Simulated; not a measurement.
# GaH2(OMe) (CH5GaO): geometry optimisation

Method: RKS SPW92 (LDA)/def2-TZVP; program: unnamed code.

### Step 1. The starting structure

8 atoms, charge 0, spin multiplicity 1.

Atoms are counted from 1 here; the program's logs count them from 0.

Bond lengths: Ga1–H2 1.578 Å, Ga1–H3 1.567 Å, Ga1–O4 1.804 Å, O4–C5 1.409 Å, C5–H6 1.114 Å, C5–H7 1.114 Å, C5–H8 1.117 Å. Angles: H2–Ga1–H3 132.0°, H2–Ga1–O4 115.7°, H3–Ga1–O4 112.3°, Ga1–O4–C5 124.3°, O4–C5–H6 110.4°, O4–C5–H7 110.4°, O4–C5–H8 113.8°, H6–C5–H7 107.1°, H6–C5–H8 107.5°, H7–C5–H8 107.4°.

Geometry (Å):

```tsv
atom	x (Å)	y (Å)	z (Å)
Ga1	0.58220	1.31702	0.73483
H2	2.05130	0.77401	0.54184
H3	0.02729	2.63256	1.37969
O4	-0.73206	0.26565	0.08514
C5	-0.51659	-0.97574	-0.54655
H6	-0.94905	-0.96838	-1.57364
H7	-1.02480	-1.79189	0.01689
H8	0.56172	-1.25324	-0.63820
```

### Step 2. Relaxation

Input file input.yaml:

```yaml
crystal:
  periodic: [false, false, false]
  atoms:
    - { symbol: Ga, position_ang: [0.582201, 1.317023, 0.734831] }
    - { symbol: H, position_ang: [2.051304, 0.774009, 0.541844] }
    - { symbol: H, position_ang: [0.027288, 2.632562, 1.37969] }
    - { symbol: O, position_ang: [-0.732061, 0.265652, 0.085142] }
    - { symbol: C, position_ang: [-0.516592, -0.975737, -0.546552] }
    - { symbol: H, position_ang: [-0.949046, -0.968378, -1.573643] }
    - { symbol: H, position_ang: [-1.024805, -1.791893, 0.016886] }
    - { symbol: H, position_ang: [0.561721, -1.253238, -0.6382] }
basis:
  gaussian: { orbitals: def2-TZVP }
hamiltonian:
  xc: lda
output:
  forces: true
relax:
  f_tol: 0.003
  max_steps: 120
```

Run with:

```sh
dft run input.yaml --threads 1 --pin off --max-ram 2560MiB --backend cpu --events-out ev --progress --plain --runs-dir out
```

What time and memory should one allow on 1 thread of Arm Neoverse V2, shared host?

About 15 s, with a peak of 0.22 GiB.
